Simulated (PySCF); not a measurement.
# C5H7ClO2: runs on many settings, part 2 of 2

PySCF 2.14.0. Atoms count from 0. The steps go on from the part before.

## 5. NMR shieldings: revPBE/pcseg-1 in chloroform

The job: settings as JSON, then the geometry in Å.

```
{"job": {"kind": "nmr", "xc": "revPBE", "basis": "pcseg-1", "solvent": "chloroform", "pop": true, "scf": {"level_shift": 0.2}}, "charge": 0, "multiplicity": 1}
C      1.543984    -0.733971     0.357376
C      0.716041    -0.170773    -0.776298
O      1.002445     1.230978    -1.025223
C     -0.256463     1.613871    -0.737008
O     -0.732838     2.699990    -0.697209
C     -0.764675     0.190203    -0.503334
C     -1.387120    -0.095142     0.843682
Cl    -1.752156    -1.840333     1.008904
H      1.156176    -1.708145     0.641567
H      2.576315    -0.841769     0.035962
H      1.522019    -0.068455     1.216399
H      0.868797    -0.744334    -1.694587
H     -1.436535    -0.136855    -1.299636
H     -0.729185     0.171287     1.668968
H     -2.331217     0.441437     0.938525
```

Level: GIAO revPBE/pcseg-1 NMR shielding, non-relativistic, IEF-PCM chloroform.

What it wrote:

```text
final grid: 127808 points
cycle   1  E = -804.9348841458  dE =  1.129e+00  |g| = 9.701e-01  |ddm| = 3.949e+00
cycle   2  E = -804.6879129697  dE =  2.470e-01  |g| = 1.572e+00  |ddm| = 1.995e+00
cycle   3  E = -805.1017845079  dE = -4.139e-01  |g| = 3.700e-01  |ddm| = 8.151e-01
cycle   4  E = -805.1286120372  dE = -2.683e-02  |g| = 1.033e-01  |ddm| = 3.068e-01
cycle   5  E = -805.1308972706  dE = -2.285e-03  |g| = 1.929e-02  |ddm| = 1.075e-01
cycle   6  E = -805.1309776403  dE = -8.037e-05  |g| = 1.103e-02  |ddm| = 3.056e-02
cycle   7  E = -805.1309970634  dE = -1.942e-05  |g| = 4.423e-03  |ddm| = 7.963e-03
cycle   8  E = -805.1310007400  dE = -3.677e-06  |g| = 1.210e-03  |ddm| = 3.763e-03
cycle   9  E = -805.1310010319  dE = -2.919e-07  |g| = 2.939e-04  |ddm| = 1.188e-03
cycle  10  E = -805.1310010546  dE = -2.266e-08  |g| = 7.023e-05  |ddm| = 3.912e-04
cycle  11  E = -805.1310010558  dE = -1.197e-09  |g| = 2.517e-05  |ddm| = 8.962e-05
cycle  12  E = -805.1310010559  dE = -1.273e-10  |g| = 1.162e-05  |ddm| = 3.519e-05
level shift removed, Fock matrix diagonalised once more
converged SCF energy = -805.1310010559

GIAO shielding tensors (ppm)
atom      isotropic    diamagn.    paramagn.     s11        s22        s33       span
  0 C      174.807     247.312     -72.505    160.552    173.508    190.362     29.810
  1 C      116.539     249.294    -132.755     79.387    118.049    152.182     72.795
  2 O       34.183     404.809    -370.626   -149.944     88.686    163.807    313.751
  3 C       27.408     253.842    -226.435    -63.753     66.176     79.800    143.553
  4 O      -32.795     398.773    -431.568   -240.636    -99.381    241.633    482.269
  5 C      127.611     255.032    -127.421     92.127    133.438    157.268     65.141
  6 C      144.158     245.199    -101.041    113.774    137.691    181.010     67.236
  7 Cl     845.346    1147.055    -301.709    658.556    795.750   1081.731    423.176
  8 H       30.113      29.424       0.689     24.739     30.656     34.944     10.206
  9 H       29.972      27.888       2.084     26.032     27.497     36.387     10.355
 10 H       30.508      30.197       0.312     26.891     29.750     34.884      7.993
 11 H       27.048      31.011      -3.963     24.689     25.937     30.517      5.828
 12 H       27.997      31.443      -3.447     25.262     28.599     30.130      4.869
 13 H       27.779      29.629      -1.850     24.108     27.097     32.133      8.024
 14 H       27.793      28.448      -0.655     21.575     27.807     33.998     12.423
```

It took 19 s on 1 thread of Arm Neoverse V1, shared host; peak memory 0.78 GiB.

This run: σ C3 27.4, C1 116.5, C5 127.6, C6 144.2, H11 27.05, H13 27.78 ppm.

## 6. Excited states and response: PBE0/def2-SVPD

Same as in step 5 but for these lines:

```diff
@@ -1,2 +1,2 @@
-{"job": {"kind": "nmr", "xc": "revPBE", "basis": "pcseg-1", "solvent": "chloroform", "pop": true, "scf": {"level_shift": 0.2}}, "charge": 0, "multiplicity": 1}
+{"job": {"kind": "uv", "xc": "PBE0", "basis": "def2-SVPD", "nstates": 3, "ntriplets": 2, "tda": false, "scf": {"damp": 0.2}, "grid": 4}, "charge": 0, "multiplicity": 1}
 C      1.543984    -0.733971     0.357376
```

Method: TDDFT PBE0/def2-SVPD, vertical, gas phase, core orbitals frozen in the response.

What it wrote:

```text
damping 0.20 in the first 6 cycles
final grid: 338208 points
cycle   1  E = -804.3291026484  dE =  1.268e+00  |g| = 8.756e-01  |ddm| = 6.204e+00
cycle   2  E = -804.2329582459  dE =  9.614e-02  |g| = 1.154e+00  |ddm| = 2.609e+00
cycle   3  E = -804.1345083951  dE =  9.845e-02  |g| = 1.355e+00  |ddm| = 2.866e+00
cycle   4  E = -803.6707230683  dE =  4.638e-01  |g| = 2.014e+00  |ddm| = 3.985e+00
cycle   5  E = -803.4707305210  dE =  2.000e-01  |g| = 2.263e+00  |ddm| = 4.787e+00
cycle   6  E = -794.5499887535  dE =  8.921e+00  |g| = 5.052e+00  |ddm| = 2.092e+01
cycle   7  E = -696.9382590311  dE =  9.761e+01  |g| = 1.588e+01  |ddm| = 3.351e+02
cycle   8  E = -795.3895675752  dE = -9.845e+01  |g| = 5.810e+00  |ddm| = 3.171e+02
cycle   9  E = -803.6466203589  dE = -8.257e+00  |g| = 1.974e+00  |ddm| = 2.662e+01
cycle  10  E = -804.0975193732  dE = -4.509e-01  |g| = 1.314e+00  |ddm| = 3.468e+00
cycle  11  E = -804.4280472289  dE = -3.305e-01  |g| = 5.197e-01  |ddm| = 1.986e+00
cycle  12  E = -804.4624871100  dE = -3.444e-02  |g| = 3.083e-01  |ddm| = 9.252e-01
cycle  13  E = -804.4824716499  dE = -1.998e-02  |g| = 4.581e-02  |ddm| = 4.747e-01
cycle  14  E = -804.4828622563  dE = -3.906e-04  |g| = 1.704e-02  |ddm| = 9.899e-02
cycle  15  E = -804.4829299963  dE = -6.774e-05  |g| = 4.044e-03  |ddm| = 3.400e-02
cycle  16  E = -804.4829336375  dE = -3.641e-06  |g| = 1.323e-03  |ddm| = 9.931e-03
cycle  17  E = -804.4829340619  dE = -4.244e-07  |g| = 2.931e-04  |ddm| = 3.024e-03
cycle  18  E = -804.4829340811  dE = -1.921e-08  |g| = 9.684e-05  |ddm| = 7.437e-04
cycle  19  E = -804.4829340831  dE = -2.072e-09  |g| = 3.073e-05  |ddm| = 2.588e-04
cycle  20  E = -804.4829340834  dE = -2.101e-10  |g| = 8.477e-06  |ddm| = 6.615e-05
converged SCF energy = -804.4829340834

Static polarisability (au): isotropic 76.741, principal 62.238 78.468 89.517

Singlet excitations
state   eV       nm        f      main configurations
  1   5.8238    212.9   0.00268   H->L 0.83
  2   7.0933    174.8   0.00384   H-1->L 0.78
  3   7.1959    172.3   0.00654   H-2->L 0.40, H-3->L 0.19, H->L+2 0.09

Triplet excitations (Tamm-Dancoff, eV): 5.2900 5.9680
```

Wall time 89 s (1 thread of Arm Neoverse V1, shared host); peak memory 0.9 GiB.

Key values: HOMO -8.33 eV, LUMO -0.49 eV; lowest singlet 5.82 eV.

## 7. Side by side: NMR shifts

Isotropic shieldings (ppm) of some atoms, chosen among heavy atoms and hydrogens apart, means over like atoms, with basis size and wall time:

| run | C3 | C0 | H13 | H8 | O4 | O2 | Cl7 | functions | time |
| --- | --- | --- | --- | --- | --- | --- | --- | --- | --- |
| PBE0/pcSseg-1 | 16.1 | 170.1 | 27.90 | 30.10 | -94.5 | 31.4 | 862 | 178 | 23 s |
| revPBE/pcseg-1 in chloroform | 27.4 | 174.8 | 27.78 | 30.20 | -32.8 | 34.2 | 845 | 151 | 19 s |

## 8. What came out

What follows sums up all 2 parts.

| quantity | value |
| --- | --- |
| 13C shifts against TMS (PBE0/pcSseg-1) | 170.8, 72.1, 60.2, 44.7, 16.8 ppm |
| 1H shifts against TMS (PBE0/pcSseg-1, means over atoms taken as alike) | 4.67, 3.96, 3.82, 3.74, 1.62 ppm |
| 17O shifts against H2O (PBE0/pcSseg-1) | 430.6, 304.7 ppm |
| 35Cl shifts against HCl (PBE0/pcSseg-1) | 87 ppm |
| lowest singlet (PBE0/def2-SVPD) | 5.82 eV (213 nm), f = 0.003 |
| brightest single state of those computed | state 6, 7.75 eV, f = 0.057 |
| lowest triplet | 5.29 eV |
| largest coupling of the table (LDA/pcseg-1) | 1J(C,H) C1–H11, 145.9 Hz |
| range of the shielding of O4 | -94.5 to -32.8 ppm |

**Reading.** Single values in the summary come from the first sound run of each kind (PBE0/pcSseg-1; PBE0/def2-SVPD; LDA/pcseg-1), which need not be the best level. H11 (hydrogen on an sp3 CH bonded to O) lies farthest downfield among hydrogen, at 4.67 ppm; its carbon carries O, which withdraws density. At PBE0/pcSseg-1: The widest tensor belongs to O4: span 575 ppm, with a paramagnetic part of -493 ppm. The lowest singlet, at 5.82 eV, is HOMO→LUMO 0.83 and is weak; of the 6 states computed, the strongest absorption comes from states 5 to 6 together at 7.75 eV (the last computed, so partners may be missing). The lowest triplet lies 0.53 eV below the lowest singlet (triplets in Tamm-Dancoff, singlets in full TDDFT). In the run at LDA/pcseg-1, the largest coupling of the table is C1–H11, 145.9 Hz, of which the Fermi-contact term gives 145.2 Hz. Couplings across rotatable bonds belong to this one conformer; where others are populated, the observed values are averages. In ppm, O4 moves most: its shielding spreads over 61.7 ppm, from -94.5 (PBE0/pcSseg-1) to -32.8 (revPBE/pcseg-1 in chloroform). Couplings from bases without tight functions are rough.
